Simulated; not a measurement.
**Cl2Zn: molecular dynamics**

Purpose: to follow the molecule's vibrations and see whether its bonds hold. The start is relaxed first. Runs: 250 steps of 2 fs at constant energy, with velocities drawn for 1000 K; 250 steps of 1 fs at constant energy, with velocities drawn for 1000 K.

Program: an electronic-structure code. Level of theory: RKS LDA/def2-SVP. These are calculated values, not measurements.

**1. The system as given**

Bond lengths: Zn1–Cl2 2.240 Å, Zn1–Cl3 2.240 Å. Angles: Cl2–Zn1–Cl3 180.0°.

Coordinates:

```xyz
3

Zn    0.0000    0.0000    0.0000
Cl    0.0000    0.0000    2.2400
Cl    0.0000    0.0000   -2.2400
```

**2. Preparing the start**

input.yaml

```yaml
crystal:
  periodic: [false, false, false]
  atoms:
    - { symbol: Zn, position_ang: [0.0, 0.0, 0.0] }
    - { symbol: Cl, position_ang: [0.0, 0.0, 2.24] }
    - { symbol: Cl, position_ang: [0.0, 0.0, -2.24] }
basis:
  gaussian: { orbitals: def2-SVP }
hamiltonian:
  xc: lda
relax:
  f_tol: 0.02
  max_steps: 40
```

Started as:

```sh
> dft run input.yaml --threads 1 --pin off --max-ram 2048MiB --backend cpu --events-out ev --progress --plain --runs-dir out
```

What it wrote (excerpt; [...] marks lines left out):

```text
Warning: RAYON_NUM_THREADS=1 ignored (pool sized by the plan → 1); use --threads N
[...]
Functional definition: SPW92
[...]
748 factors; their error is unknown
[...]
mean field -73292.57466890 eV, -2693.4524395908 hartree, gradient 5.4e-6 eV, S^2 0.000000; 0 other end points of the search recorded, 0 dependent functions left out
[...]
reference -73292.57470778 eV, -2693.4524410195 hartree; 32, 32 occupied and 35, 35 virtual orbitals, 748 factors
relax step   1: F+E_penalty+E_count = -73292.57466890 eV  Δ(F+E_penalty+E_count) = +0.000e0 eV  max|allowed force component| = 2.114e0 eV/Å  Δτ_max = 0.0000 Å  (24 SCF iters, accepted)
[...]
relax step   3: F+E_penalty+E_count = -73292.99915206 eV  Δ(F+E_penalty+E_count) = -2.900e-2 eV  max|allowed force component| = 3.067e-1 eV/Å  Δτ_max = 0.0621 Å  (24 SCF iters, accepted)
[...]
relax step   4: F+E_penalty+E_count = -73293.00420069 eV  Δ(F+E_penalty+E_count) = -5.049e-3 eV  max|allowed force component| = 6.398e-3 eV/Å  Δτ_max = 0.0170 Å  (24 SCF iters, accepted)
748 factors; their error is unknown
mean field -73293.00420069 eV, -2693.4682245929 hartree, gradient 2.6e-5 eV, S^2 0.000000; 1 other end points of the search recorded, 0 dependent functions left out
[...]
reference -73293.00424185 eV, -2693.4682261055 hartree; 32, 32 occupied and 35, 35 virtual orbitals, 748 factors
Total energy: -73293.00424185 eV, -2693.4682261055 hartree
Atom 0 at     0.000000     0.000000     0.000000 Å, force     0.000000     0.000000     0.000000 eV/Å
Atom 1 at    -0.000000    -0.000000     2.062744 Å, force    -0.000000    -0.000000    -0.006398 eV/Å
Atom 2 at    -0.000000    -0.000000    -2.062744 Å, force    -0.000000    -0.000000     0.006398 eV/Å
Dipole moment:     0.000000    -0.000000    -0.000000 e Å
```

Run time: 7.2 s. Hardware: 1 thread of Arm Neoverse N1, shared host; peak memory 0.11 GiB.

The steps of the relaxation:

```tsv
step	energy from step 1 (eV)	largest force component (eV/Å)
1	0.0000	2.1140
2	-0.3955	0.7242
3	-0.4245	0.3067
4	-0.4295	0.0064
```

Step 1 is the start.

After: Bond lengths: Zn1–Cl2 2.063 Å, Zn1–Cl3 2.063 Å. Angles: Cl2–Zn1–Cl3 180.0°.

**3. Run 1**

250 steps of 2 fs at constant energy, with velocities drawn for 1000 K, from the relaxed start.

input.yaml

```yaml
crystal:
  periodic: [false, false, false]
  atoms:
    - { symbol: Zn, position_ang: [0.0, 0.0, 0.0] }
    - { symbol: Cl, position_ang: [0.0, 0.0, 2.062744] }
    - { symbol: Cl, position_ang: [0.0, 0.0, -2.062744] }
basis:
  gaussian: { orbitals: def2-SVP }
hamiltonian:
  xc: lda
md:
  timestep: 2.0
  n_steps: 250
  ensemble: nve
  temperature: 1000.0
  initial_velocities: maxwell_boltzmann
  seed: 953739
```

Started as:

```sh
> dft run input.yaml --threads 1 --pin off --max-ram 2048MiB --backend cpu --events-out ev --progress --plain --runs-dir out
```

What it wrote (excerpt; [...] marks lines left out):

```text
Warning: RAYON_NUM_THREADS=1 ignored (pool sized by the plan → 1); use --threads N
[...]
Functional definition: SPW92
[...]
748 factors; their error is unknown
[...]
mean field -73293.00420069 eV, -2693.4682245928 hartree, gradient 5.6e-6 eV, S^2 0.000000; 0 other end points of the search recorded, 0 dependent functions left out
[...]
reference -73293.00424185 eV, -2693.4682261055 hartree; 32, 32 occupied and 35, 35 virtual orbitals, 748 factors
md step     0: t =     0.00 fs  T =  1000.0 K  F+E_penalty+E_count = -73293.00420069 eV  E_kin = 0.129260 eV  conserved = -73292.87494069 eV  (25 SCF iters)
[...]
md step    19: t =    38.00 fs  T =   587.1 K  F+E_penalty+E_count = -73292.95069881 eV  E_kin = 0.075894 eV  conserved = -73292.87480436 eV  (24 SCF iters)
[...]
md step    38: t =    76.00 fs  T =    97.6 K  F+E_penalty+E_count = -73292.88724563 eV  E_kin = 0.012616 eV  conserved = -73292.87462936 eV  (25 SCF iters)
[...]
md step    57: t =   114.00 fs  T =   135.4 K  F+E_penalty+E_count = -73292.89212510 eV  E_kin = 0.017508 eV  conserved = -73292.87461740 eV  (25 SCF iters)
[...]
md step    75: t =   150.00 fs  T =   706.1 K  F+E_penalty+E_count = -73292.96599019 eV  E_kin = 0.091274 eV  conserved = -73292.87471613 eV  (24 SCF iters)
md step    76: t =   152.00 fs  T =   693.1 K  F+E_penalty+E_count = -73292.96428949 eV  E_kin = 0.089586 eV  conserved = -73292.87470360 eV  (24 SCF iters)
```

**4. More of the same log: dynamics from the start**

The log, continued (excerpt; [...] marks lines left out):

```text
md step    77: t =   154.00 fs  T =   687.4 K  F+E_penalty+E_count = -73292.96355412 eV  E_kin = 0.088850 eV  conserved = -73292.87470434 eV  (24 SCF iters)
[...]
md step   100: t =   200.00 fs  T =   452.4 K  F+E_penalty+E_count = -73292.93316435 eV  E_kin = 0.058472 eV  conserved = -73292.87469246 eV  (24 SCF iters)
[...]
md step   123: t =   246.00 fs  T =    73.0 K  F+E_penalty+E_count = -73292.88404125 eV  E_kin = 0.009435 eV  conserved = -73292.87460593 eV  (25 SCF iters)
[...]
md step   146: t =   292.00 fs  T =   325.2 K  F+E_penalty+E_count = -73292.91674391 eV  E_kin = 0.042041 eV  conserved = -73292.87470318 eV  (25 SCF iters)
[...]
md step   169: t =   338.00 fs  T =   649.0 K  F+E_penalty+E_count = -73292.95849778 eV  E_kin = 0.083889 eV  conserved = -73292.87460883 eV  (24 SCF iters)
md step   170: t =   340.00 fs  T =   633.6 K  F+E_penalty+E_count = -73292.95649464 eV  E_kin = 0.081897 eV  conserved = -73292.87459775 eV  (23 SCF iters)
md step   171: t =   342.00 fs  T =   638.7 K  F+E_penalty+E_count = -73292.95716685 eV  E_kin = 0.082552 eV  conserved = -73292.87461446 eV  (25 SCF iters)
```

**5. The output, continued: dynamics from the start**

Output, continued (excerpt; [...] marks lines left out):

```text
md step   172: t =   344.00 fs  T =   662.2 K  F+E_penalty+E_count = -73292.96025169 eV  E_kin = 0.085597 eV  conserved = -73292.87465466 eV  (24 SCF iters)
[...]
md step   191: t =   382.00 fs  T =   321.7 K  F+E_penalty+E_count = -73292.91628942 eV  E_kin = 0.041588 eV  conserved = -73292.87470165 eV  (25 SCF iters)
[...]
md step   210: t =   420.00 fs  T =   303.5 K  F+E_penalty+E_count = -73292.91409540 eV  E_kin = 0.039236 eV  conserved = -73292.87485896 eV  (25 SCF iters)
[...]
md step   229: t =   458.00 fs  T =   576.8 K  F+E_penalty+E_count = -73292.94937268 eV  E_kin = 0.074554 eV  conserved = -73292.87481883 eV  (24 SCF iters)
[...]
md step   248: t =   496.00 fs  T =   847.9 K  F+E_penalty+E_count = -73292.98441212 eV  E_kin = 0.109597 eV  conserved = -73292.87481537 eV  (24 SCF iters)
md step   249: t =   498.00 fs  T =   875.0 K  F+E_penalty+E_count = -73292.98791589 eV  E_kin = 0.113098 eV  conserved = -73292.87481768 eV  (24 SCF iters)
[...]
md step   250: t =   500.00 fs  T =   895.2 K  F+E_penalty+E_count = -73292.99052626 eV  E_kin = 0.115707 eV  conserved = -73292.87481906 eV  (26 SCF iters)
Total energy: -73292.99056737 eV, -2693.4677235775 hartree
Atom 0 at    -0.002952     0.021242     0.013727 Å, force     0.007409    -0.053310    -0.890496 eV/Å
Atom 1 at     0.002629    -0.018912     2.056518 Å, force    -0.002526     0.018177     0.347262 eV/Å
Atom 2 at     0.002817    -0.020265    -2.081836 Å, force    -0.004883     0.035133     0.543234 eV/Å
Dipole moment:    -0.003596     0.025872     0.038976 e Å
```

It took 5.9 min on 1 thread of Arm Neoverse N1, shared host; peak memory 0.11 GiB.

**6. The trajectory**

One step in 13; energies are changes from step 0:

```tsv
time (fs)	T (K)	potential energy change (meV/atom)	total energy change (meV/atom)
0.0	1000	0.0	0.00
26.0	446	23.9	0.09
52.0	551	19.4	0.04
78.0	117	38.1	0.10
104.0	274	31.4	0.07
130.0	589	17.8	0.04
156.0	689	13.5	0.08
182.0	896	4.5	0.03
208.0	294	30.5	0.10
234.0	468	22.9	0.01
260.0	240	32.8	0.05
286.0	384	26.6	0.06
312.0	682	13.8	0.06
338.0	649	15.2	0.11
364.0	773	9.8	0.04
390.0	241	32.8	0.08
416.0	386	26.5	0.02
442.0	334	28.7	0.05
468.0	417	25.2	0.09
494.0	814	8.1	0.04
500.0	895	4.6	0.04
```

time (fs), T (K) and a bar:
```
      0.0       1000 ##############################
     22.0        463 #############
     44.0        629 ##################
     66.0        226 ######
     86.0        319 ########
    108.0        184 ####
    130.0        589 #################
    152.0        693 ####################
    174.0        836 #########################
    196.0        589 #################
    218.0        407 ###########
    240.0        247 ######
    260.0        240 ######
    282.0        424 ############
    304.0        422 ############
    326.0        931 ############################
    348.0        744 ######################
    370.0        617 ##################
    392.0        241 ######
    414.0        406 ###########
    434.0         51 
    456.0        603 #################
    478.0        453 #############
    500.0        895 ###########################
```

Maxima of the velocity power spectrum (cm⁻¹, relative height; resolution about 130 cm⁻¹): 100 (100), 370 (59), 520 (16).

**7. Positions and forces**

Positions (Å) and forces (eV/Å):

```xyz
3
time_fs=62.0 T=325 dE=0.0874
Zn   -0.021    0.150    0.006    0.025   -0.176   -0.475
Cl    0.019   -0.137    1.998   -0.008    0.055    1.030
Cl    0.019   -0.140   -2.010   -0.017    0.121   -0.555
3
time_fs=124.0 T=361 dE=0.0828
Zn   -0.019    0.141    0.009    0.067   -0.483   -0.489
Cl    0.018   -0.127    2.084   -0.029    0.211   -0.443
Cl    0.018   -0.133   -2.100   -0.038    0.272    0.932
3
time_fs=188.0 T=832 dE=0.0217
Zn    0.009   -0.066    0.006   -0.027    0.197   -0.342
Cl   -0.009    0.063    2.078    0.012   -0.089   -0.222
Cl   -0.008    0.060   -2.088    0.015   -0.108    0.564
3
time_fs=250.0 T=54 dE=0.1226
Zn    0.023   -0.165    0.009   -0.018    0.128   -0.755
Cl   -0.021    0.151    1.981    0.001   -0.005    1.417
Cl   -0.021    0.152   -1.998    0.017   -0.123   -0.661
3
time_fs=312.0 T=682 dE=0.0413
Zn    0.012   -0.086    0.013   -0.037    0.265   -0.755
Cl   -0.011    0.079    2.074    0.014   -0.104   -0.084
Cl   -0.011    0.080   -2.098    0.022   -0.161    0.839
3
time_fs=376.0 T=453 dE=0.0709
Zn   -0.017    0.125    0.011    0.058   -0.419   -0.608
Cl    0.016   -0.114    2.082   -0.025    0.176   -0.334
Cl    0.016   -0.117   -2.102   -0.034    0.243    0.942
3
time_fs=438.0 T=163 dE=0.1085
Zn   -0.022    0.157    0.012    0.021   -0.153   -0.925
Cl    0.020   -0.143    1.987   -0.001    0.009    1.376
Cl    0.020   -0.147   -2.008   -0.020    0.145   -0.451
3
time_fs=500.0 T=895 dE=0.0137
Zn   -0.003    0.021    0.014    0.007   -0.053   -0.890
Cl    0.003   -0.019    2.057   -0.003    0.018    0.347
Cl    0.003   -0.020   -2.082   -0.005    0.035    0.543
```

On run 1: The temperature starts at 1000 K and averages 487 K in the second half, where it ranges from 32 to 948 K. About half is expected from a start at a minimum: kinetic energy passes into potential energy until both shares match. The total energy strays from its start by at most 0.13 meV/atom, 0.6 % of the mean kinetic energy, which is good for a step of 2 fs. The bonds all hold.

**8. Run 2**

250 steps of 1 fs at constant energy, with velocities drawn for 1000 K, starting from the last frame of an earlier run, with new velocities.

input.yaml

```yaml
crystal:
  periodic: [false, false, false]
  atoms:
    - { symbol: Zn, position_ang: [-0.002952, 0.021242, 0.013727] }
    - { symbol: Cl, position_ang: [0.002629, -0.018912, 2.056518] }
    - { symbol: Cl, position_ang: [0.002817, -0.020265, -2.081836] }
basis:
  gaussian: { orbitals: def2-SVP }
hamiltonian:
  xc: lda
md:
  timestep: 1.0
  n_steps: 250
  ensemble: nve
  temperature: 1000.0
  initial_velocities: maxwell_boltzmann
  seed: 684801
```

Started as:

```sh
> dft run input.yaml --threads 1 --pin off --max-ram 2048MiB --backend cpu --events-out ev --progress --plain --runs-dir out
```

What it wrote (excerpt; [...] marks lines left out):

```text
Warning: RAYON_NUM_THREADS=1 ignored (pool sized by the plan → 1); use --threads N
[...]
Functional definition: SPW92
[...]
748 factors; their error is unknown
[...]
mean field -73292.99052649 eV, -2693.4677220752 hartree, gradient 2.1e-5 eV, S^2 0.000000; 0 other end points of the search recorded, 0 dependent functions left out
[...]
reference -73292.99056760 eV, -2693.4677235859 hartree; 32, 32 occupied and 35, 35 virtual orbitals, 748 factors
md step     0: t =     0.00 fs  T =  1000.0 K  F+E_penalty+E_count = -73292.99052649 eV  E_kin = 0.129260 eV  conserved = -73292.86126649 eV  (24 SCF iters)
[...]
md step    19: t =    19.00 fs  T =   126.3 K  F+E_penalty+E_count = -73292.87745657 eV  E_kin = 0.016324 eV  conserved = -73292.86113266 eV  (25 SCF iters)
[...]
md step    38: t =    38.00 fs  T =   957.2 K  F+E_penalty+E_count = -73292.98502669 eV  E_kin = 0.123725 eV  conserved = -73292.86130170 eV  (25 SCF iters)
[...]
md step    57: t =    57.00 fs  T =   350.3 K  F+E_penalty+E_count = -73292.90646174 eV  E_kin = 0.045284 eV  conserved = -73292.86117747 eV  (25 SCF iters)
[...]
md step    74: t =    74.00 fs  T =   227.3 K  F+E_penalty+E_count = -73292.89055248 eV  E_kin = 0.029381 eV  conserved = -73292.86117100 eV  (20 SCF iters)
md step    75: t =    75.00 fs  T =   270.9 K  F+E_penalty+E_count = -73292.89618868 eV  E_kin = 0.035013 eV  conserved = -73292.86117607 eV  (25 SCF iters)
```

**9. The log goes on: dynamics from the last frame of an earlier run**

Output, continued (excerpt; [...] marks lines left out):

```text
md step    76: t =    76.00 fs  T =   318.0 K  F+E_penalty+E_count = -73292.90228613 eV  E_kin = 0.041104 eV  conserved = -73292.86118163 eV  (25 SCF iters)
[...]
md step    99: t =    99.00 fs  T =   822.1 K  F+E_penalty+E_count = -73292.96752010 eV  E_kin = 0.106258 eV  conserved = -73292.86126172 eV  (25 SCF iters)
[...]
md step   122: t =   122.00 fs  T =   439.4 K  F+E_penalty+E_count = -73292.91797831 eV  E_kin = 0.056791 eV  conserved = -73292.86118748 eV  (25 SCF iters)
[...]
md step   145: t =   145.00 fs  T =   607.1 K  F+E_penalty+E_count = -73292.93967271 eV  E_kin = 0.078470 eV  conserved = -73292.86120300 eV  (25 SCF iters)
[...]
md step   168: t =   168.00 fs  T =   381.5 K  F+E_penalty+E_count = -73292.91049649 eV  E_kin = 0.049312 eV  conserved = -73292.86118442 eV  (25 SCF iters)
md step   169: t =   169.00 fs  T =   439.1 K  F+E_penalty+E_count = -73292.91794592 eV  E_kin = 0.056754 eV  conserved = -73292.86119183 eV  (25 SCF iters)
md step   170: t =   170.00 fs  T =   498.3 K  F+E_penalty+E_count = -73292.92561585 eV  E_kin = 0.064416 eV  conserved = -73292.86119972 eV  (25 SCF iters)
```

**10. More of the same log: dynamics from the last frame of an earlier run**

Output, continued (excerpt; [...] marks lines left out):

```text
md step   171: t =   171.00 fs  T =   558.4 K  F+E_penalty+E_count = -73292.93338437 eV  E_kin = 0.072176 eV  conserved = -73292.86120794 eV  (25 SCF iters)
[...]
md step   191: t =   191.00 fs  T =   740.3 K  F+E_penalty+E_count = -73292.95693706 eV  E_kin = 0.095694 eV  conserved = -73292.86124314 eV  (24 SCF iters)
[...]
md step   211: t =   211.00 fs  T =   250.3 K  F+E_penalty+E_count = -73292.89351541 eV  E_kin = 0.032359 eV  conserved = -73292.86115654 eV  (25 SCF iters)
[...]
md step   231: t =   231.00 fs  T =   919.8 K  F+E_penalty+E_count = -73292.98016106 eV  E_kin = 0.118894 eV  conserved = -73292.86126707 eV  (25 SCF iters)
[...]
md step   249: t =   249.00 fs  T =    12.3 K  F+E_penalty+E_count = -73292.86272961 eV  E_kin = 0.001589 eV  conserved = -73292.86114024 eV  (18 SCF iters)
[...]
md step   250: t =   250.00 fs  T =     9.1 K  F+E_penalty+E_count = -73292.86231237 eV  E_kin = 0.001172 eV  conserved = -73292.86113990 eV  (26 SCF iters)
Total energy: -73292.86235267 eV, -2693.4630117743 hartree
Atom 0 at     0.007318    -0.052648     0.016596 Å, force    -0.030577     0.219993    -0.738997 eV/Å
Atom 1 at    -0.006655     0.047888     2.134550 Å, force     0.013044    -0.093848    -0.893102 eV/Å
Atom 2 at    -0.006839     0.049210    -2.165160 Å, force     0.017533    -0.126145     1.632099 eV/Å
Dipole moment:     0.009165    -0.065938     0.046956 e Å
```

Run time: 5.9 min. Hardware: 1 thread of Arm Neoverse N1, shared host; peak memory 0.11 GiB.

**11. The trajectory**

The trajectory, every 18 steps (energies from step 0):

```tsv
time (fs)	T (K)	potential energy change (meV/atom)	total energy change (meV/atom)
0.0	1000	0.0	0.00
18.0	181	35.3	0.04
36.0	854	6.3	-0.01
54.0	523	20.6	0.02
72.0	153	36.5	0.03
90.0	939	2.6	0.00
108.0	311	29.7	0.03
126.0	765	10.1	0.00
144.0	674	14.0	0.02
162.0	118	38.1	0.04
180.0	973	1.1	0.00
198.0	347	28.2	0.02
216.0	572	18.5	0.02
234.0	756	10.5	0.01
250.0	9	42.7	0.04
```

time (fs), T (K) and a bar:
```
      0.0       1000 #############################
     11.0        697 ####################
     22.0         35 #
     33.0        637 ##################
     43.0       1030 ##############################
     54.0        523 ###############
     65.0         74 ##
     76.0        318 #########
     87.0        861 #########################
     98.0        861 #########################
    109.0        257 #######
    120.0        293 ########
    130.0       1017 ##############################
    141.0        866 #########################
    152.0        198 ######
    163.0        148 ####
    174.0        733 #####################
    185.0        975 ############################
    196.0        455 #############
    207.0        126 ###
    217.0        644 ###################
    228.0       1019 ##############################
    239.0        425 ############
    250.0          9
```

Maxima of the velocity power spectrum (cm⁻¹, relative height; resolution about 270 cm⁻¹): 370 (100).

**12. Positions and forces**

Positions (Å) and forces (eV/Å):

```xyz
3
time_fs=31.0 T=470 dE=0.0685
Zn   -0.006    0.043   -0.010    0.002   -0.017    0.839
Cl    0.006   -0.040    2.010   -0.004    0.026    0.818
Cl    0.006   -0.040   -1.992    0.001   -0.009   -1.657
3
time_fs=62.0 T=136 dE=0.1117
Zn   -0.008    0.058    0.013    0.033   -0.239   -0.616
Cl    0.007   -0.052    2.131   -0.015    0.104   -0.897
Cl    0.008   -0.055   -2.156   -0.019    0.135    1.514
3
time_fs=94.0 T=954 dE=0.0059
Zn   -0.006    0.043   -0.014    0.012   -0.088    0.997
Cl    0.006   -0.040    2.065   -0.009    0.064   -0.299
Cl    0.005   -0.040   -2.038   -0.003    0.025   -0.698
3
time_fs=125.0 T=685 dE=0.0407
Zn   -0.002    0.014    0.011    0.002   -0.012   -0.930
Cl    0.002   -0.012    2.004    0.000    0.000    1.436
Cl    0.002   -0.013   -2.025   -0.002    0.012   -0.506
3
time_fs=156.0 T=79 dE=0.1192
Zn    0.002   -0.015   -0.016   -0.009    0.065    0.700
Cl   -0.002    0.015    2.165    0.005   -0.037   -1.609
Cl   -0.002    0.014   -2.136    0.004   -0.028    0.909
3
time_fs=188.0 T=883 dE=0.0151
Zn    0.005   -0.037    0.014   -0.008    0.059   -1.064
Cl   -0.005    0.034    2.024    0.002   -0.011    1.020
Cl   -0.005    0.035   -2.050    0.007   -0.048    0.044
3
time_fs=219.0 T=783 dE=0.0281
Zn    0.007   -0.051   -0.013   -0.009    0.063    0.990
Cl   -0.007    0.048    2.037    0.008   -0.055    0.215
Cl   -0.006    0.046   -2.013    0.001   -0.008   -1.206
3
time_fs=250.0 T=9 dE=0.1282
Zn    0.007   -0.053    0.017   -0.031    0.220   -0.739
Cl   -0.007    0.048    2.135    0.013   -0.094   -0.893
Cl   -0.007    0.049   -2.165    0.018   -0.126    1.632
```

On run 2: The temperature starts at 1000 K and averages 571 K in the second half, where it ranges from 9 to 1105 K. The total energy strays from its start by at most 0.06 meV/atom, 0.2 % of the mean kinetic energy, which is good for a step of 1 fs. The bonding pattern survives the run.

**13. Results**

```
                                 quantity                                    value
                  relaxation of the start                  3 moves, 0.430 eV lower
                            run 1: length                        250 steps of 2 fs
  run 1: temperature, first and last step                           1000 and 895 K
          run 1: temperature, second half             mean 487 K, from 32 to 948 K
     run 1: potential energy, second half  +22 meV/atom from this run's first step
run 1: largest change of the total energy                            0.13 meV/atom
            run 1: bonds formed or broken                                        0
                            run 2: length                        250 steps of 1 fs
  run 2: temperature, first and last step                             1000 and 9 K
          run 2: temperature, second half             mean 571 K, from 9 to 1105 K
     run 2: potential energy, second half  +18 meV/atom from this run's first step
run 2: largest change of the total energy                            0.06 meV/atom
            run 2: bonds formed or broken                                        0
```

What this shows: Mean temperatures of the second halves: 487 K, 571 K. No bond formed or broke in any run. A run of 250 fs with 3 atoms shows the motion but fixes no equilibrium value.
